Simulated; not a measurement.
# Cs2ScInI6: the cost of one run

Method: DFT PBE+D3(BJ), scalar-relativistic, plane waves, PAW.

## 1. Starting point

It takes space group Fm-3m (No. 225, cubic). The conventional cell has a = 12.502 Å, b = 12.502 Å, c = 12.502 Å, α = 90.00°, β = 90.00°, γ = 90.00°. Cs (site symmetry -43m) is surrounded by 12 I at 4.43 Å. Sc (site symmetry m-3m) is surrounded by 6 I at 2.90 Å. In (site symmetry m-3m) is surrounded by 6 I at 3.35 Å. I (site symmetry 4mm) is surrounded by 1 Sc at 2.90 Å and 1 In at 3.35 Å.

Coordinates:

```
CELL_PARAMETERS angstrom
0.00000 6.25115 6.25115
6.25115 0.00000 6.25115
6.25115 6.25115 0.00000
ATOMIC_POSITIONS crystal
Cs 0.75000 0.75000 0.75000
Cs 0.25000 0.25000 0.25000
Sc 0.00000 0.00000 0.00000
In 0.50000 0.50000 0.50000
I 0.76768 0.23232 0.23232
I 0.23232 0.23232 0.76768
I 0.23232 0.76768 0.76768
I 0.23232 0.76768 0.23232
I 0.76768 0.23232 0.76768
I 0.76768 0.76768 0.23232
```

Source of the structure: the Materials Project (structure only).

(A quick probe on a coarse mesh, which set the mesh and smearing, is not shown.)

## 3. Full relaxation

input.yaml reads:

```yaml
crystal:
  lattice:
    - [0.0, 6.251152, 6.251152]
    - [6.251152, 0.0, 6.251152]
    - [6.251152, 6.251152, 0.0]
  atoms:
    - { symbol: Cs, position: [0.75, 0.75, 0.75] }
    - { symbol: Cs, position: [0.25, 0.25, 0.25] }
    - { symbol: Sc, position: [0.0, 0.0, 0.0] }
    - { symbol: In, position: [0.5, 0.5, 0.5] }
    - { symbol: I, position: [0.767683, 0.232317, 0.232317] }
    - { symbol: I, position: [0.232317, 0.232317, 0.767683] }
    - { symbol: I, position: [0.232317, 0.767683, 0.767683] }
    - { symbol: I, position: [0.232317, 0.767683, 0.232317] }
    - { symbol: I, position: [0.767683, 0.232317, 0.767683] }
    - { symbol: I, position: [0.767683, 0.767683, 0.232317] }
basis:
  ecutwfc: 420
kpoints:
  mp_grid: { grid: [4, 4, 4] }
hamiltonian:
  xc: pbe
  dispersion: d3bj
scf:
  occupations: { method: gaussian, width: 0.02 }
output:
  forces: true
  stress: true
  eigenvalues: true
  write_density: true
  write_potential: true
  elf: true
  volumetric_format: npy
relax:
  adjacent_minimum: "off"
  f_tol: 0.005
  max_steps: 80
  cell: { stress_tol: 0.05 }
```

Run with:

```console
dft run input.yaml --threads 2 --pin off --max-ram 5120MiB --backend cpu --events-out ev --progress --plain --runs-dir out
```

**Question.** How long does this run take on 2 threads of Arm Neoverse V2, shared host, and how much memory does it need?

About 82 s, with a peak of 1.1 GiB.
